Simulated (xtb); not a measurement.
**MgSiH3O (SMILES [Mg][O][SiH3]): GFN2-xTB**

Aim: the electronic atomisation energy of MgSiH3O at GFN2-xTB, from 5 runs. 

Program for the calculation: xtb 6.7.1 later snapshot.

7 further runs of the same task are left out: 1 for a known fault of the program, 6 set aside as unsound or not needed.

## Step 1: The structure to begin with

The species is MgSiH3O (6 atoms), meant as a doublet with charge 0. SMILES: `[Mg][O][SiH3]`. Geometry: a GFN2-xTB relaxation, a rough one for these elements and not checked as a minimum.

Bond lengths: Mg1–O2 1.770 Å, O2–Si3 1.608 Å, Si3–H4 1.474 Å, Si3–H5 1.474 Å, Si3–H6 1.474 Å. Angles: Mg1–O2–Si3 179.6°, O2–Si3–H4 108.6°, O2–Si3–H5 108.3°, O2–Si3–H6 108.6°, H4–Si3–H5 110.5°, H4–Si3–H6 110.4°, H5–Si3–H6 110.5°.

## Step 2: Energy and gradient at GFN2-xTB

.CHRG reads:

```
0
```

.UHF reads:

```
1
```

coord reads:

```
$coord angs
    -2.4419400    -1.2931500     0.3112600  Mg
    -0.8896700    -0.4657700     0.1103900  O
     0.5249200     0.2772600    -0.0663500  Si
     1.5011500    -0.6916700    -0.5957400  H
     0.3459600     1.3953400    -1.0093800  H
     0.9595700     0.7779800     1.2498100  H
$end
```

Started as:

```console
$ xtb coord --grad --gfn 2 --json > out.txt 2> xtb.err
```

The program printed:

```text
* xtb version 6.7.1
[...]
          :  # basis functions                  27          :
[...]
          :  # electrons                        15          :
[...]
          :  Hamiltonian                  GFN2-xTB          :
[...]
          :  net charge                          0          :
          :  unpaired electrons                  1          :
[...]
   *** convergence criteria satisfied after 18 iterations ***
[...]
         ::                     SUMMARY                     ::
         :::::::::::::::::::::::::::::::::::::::::::::::::::::
         :: total energy              -7.923220046227 Eh    ::
         :: gradient norm              0.000261352208 Eh/a0 ::
         :: HOMO-LUMO gap              5.588822585294 eV    ::
         ::.................................................::
         :: SCC energy                -7.969939013259 Eh    ::
         :: -> isotropic ES            0.080846329357 Eh    ::
         :: -> anisotropic ES          0.010575161025 Eh    ::
         :: -> anisotropic XC          0.000482343768 Eh    ::
         :: -> dispersion             -0.003592102055 Eh    ::
         :: repulsion energy           0.046718967032 Eh    ::
         :: add. restraining           0.000000000000 Eh    ::
         :: total charge               0.000000000072 e     ::
         :::::::::::::::::::::::::::::::::::::::::::::::::::::
[...]
         8        1.0000           -0.3349298              -9.1139 (HOMO)
         9                         -0.1295444              -3.5251 (LUMO)
[...]
     #   Z          covCN         q      C6AA      α(0)
     1  12          0.816     0.362   348.859    56.690
     2   8          1.470    -0.521    23.527     6.538
     3  14          3.632     0.492    97.877    18.978
     4   1          0.915    -0.111     5.973     3.823
     5   1          0.915    -0.111     5.962     3.819
     6   1          0.915    -0.111     5.971     3.822
[...]
     #   Z sym  total        # sym  WBO       # sym  WBO       # sym  WBO
 ---------------------------------------------------------------------------
     1  12      1.143 --     2      0.968     3      0.144
     2   8      2.265 --     3      1.203     1      0.968
     3  14      3.963 --     2      1.203     6      0.872     4      0.872
                             5      0.872     1      0.144
     4   1      0.988 --     3      0.872
     5   1      0.988 --     3      0.872
     6   1      0.988 --     3      0.872
 ---------------------------------------------------------------------------
[...]
molecular dipole:
                 x           y           z       tot (Debye)
 q only:       -0.894      -0.477       0.116
   full:       -1.618      -0.863       0.210       4.691
molecular quadrupole (traceless):
[...]
          | TOTAL ENERGY               -7.923220046227 Eh   |
          | GRADIENT NORM               0.000261352208 Eh/α |
          | HOMO-LUMO GAP               5.588822585294 eV   |
           -------------------------------------------------
[...]
```

Standard error:

```text
normal termination of xtb
```

Wall time 0.026 s (1 thread of Arm Neoverse V1, shared host).

## Step 3: The H atom: a single-point energy at GFN2-xTB

struc.tmol reads:

```
$coord
      0.000000000000      0.000000000000      0.000000000000  h
$end
```

Run the same way, it converges to -0.39348 Eh (log not shown).

## Step 4: The Mg atom: a single-point energy at GFN2-xTB

mol.xyz reads:

```xyz
1
Mg
Mg     0.00000000     0.00000000     0.00000000
```

Run the same way, it converges to -0.46597 Eh (log not shown).

## Step 5: The O atom: a single-point energy at GFN2-xTB

start.xyz reads:

```xyz
1

O      0.00000000     0.00000000     0.00000000
```

Run the same way, it converges to -3.76761 Eh (log not shown).

## Step 6: The Si atom: the energy at GFN2-xTB

.CHRG is that of step 2.

.UHF reads:

```
2
```

coord reads:

```
$coord
      0.000000000000      0.000000000000      0.000000000000  si
$end
```

Run the same way, it converges to -1.56961 Eh (log not shown).

## Step 7: Outcome

At GFN2-xTB:

| quantity | value |
| --- | --- |
| molecule: total energy | -7.92322 Eh |
| molecule: dipole moment | 4.69 D |
| molecule: HOMO energy (partly filled) | -9.11 eV |
| molecule: LUMO energy | -3.53 eV |
| molecule: dispersion energy | -9.43 kJ/mol |
| molecule: largest force on an atom | 0.010 eV/Å |
| molecule: mean polarisability (D4 model) | 93.7 bohr³ |
| H atom: total energy | -0.39348 Eh |
| H atom: dipole moment | 0.00 D |
| H atom: HOMO energy (partly filled) | -10.71 eV |
| H atom: mean polarisability (D4 model) | 5.0 bohr³ |
| Mg atom: total energy | -0.46597 Eh |
| Mg atom: dipole moment | 0.00 D |
| Mg atom: HOMO energy | -6.34 eV |
| Mg atom: LUMO energy | -1.46 eV |
| Mg atom: HOMO–LUMO gap | 4.88 eV |
| Mg atom: mean polarisability (D4 model) | 75.6 bohr³ |
| O atom: total energy | -3.76761 Eh |
| O atom: dipole moment | 0.00 D |
| O atom: HOMO energy (partly filled) | -15.50 eV |
| O atom: mean polarisability (D4 model) | 5.2 bohr³ |
| Si atom: total energy | -1.56961 Eh |
| Si atom: dipole moment | 0.00 D |
| Si atom: HOMO energy (partly filled) | -4.84 eV |
| Si atom: LUMO energy | -4.84 eV |
| Si atom: mean polarisability (D4 model) | 38.9 bohr³ |
| electronic atomisation energy | 25.567 eV |

What this shows: The method runs without spin polarisation, so open shells lack the exchange term that lowers high spin: such energies come out too high. Taking the molecule apart into free atoms costs 25.57 eV (590 kcal/mol), before zero-point energy and without spin-orbit coupling. Tight-binding and semi-empirical models aren't fitted to free atoms, so this value can be far from the true one. Mulliken charges (molecule) run from -0.52 on O2 to +0.49 on Si3.
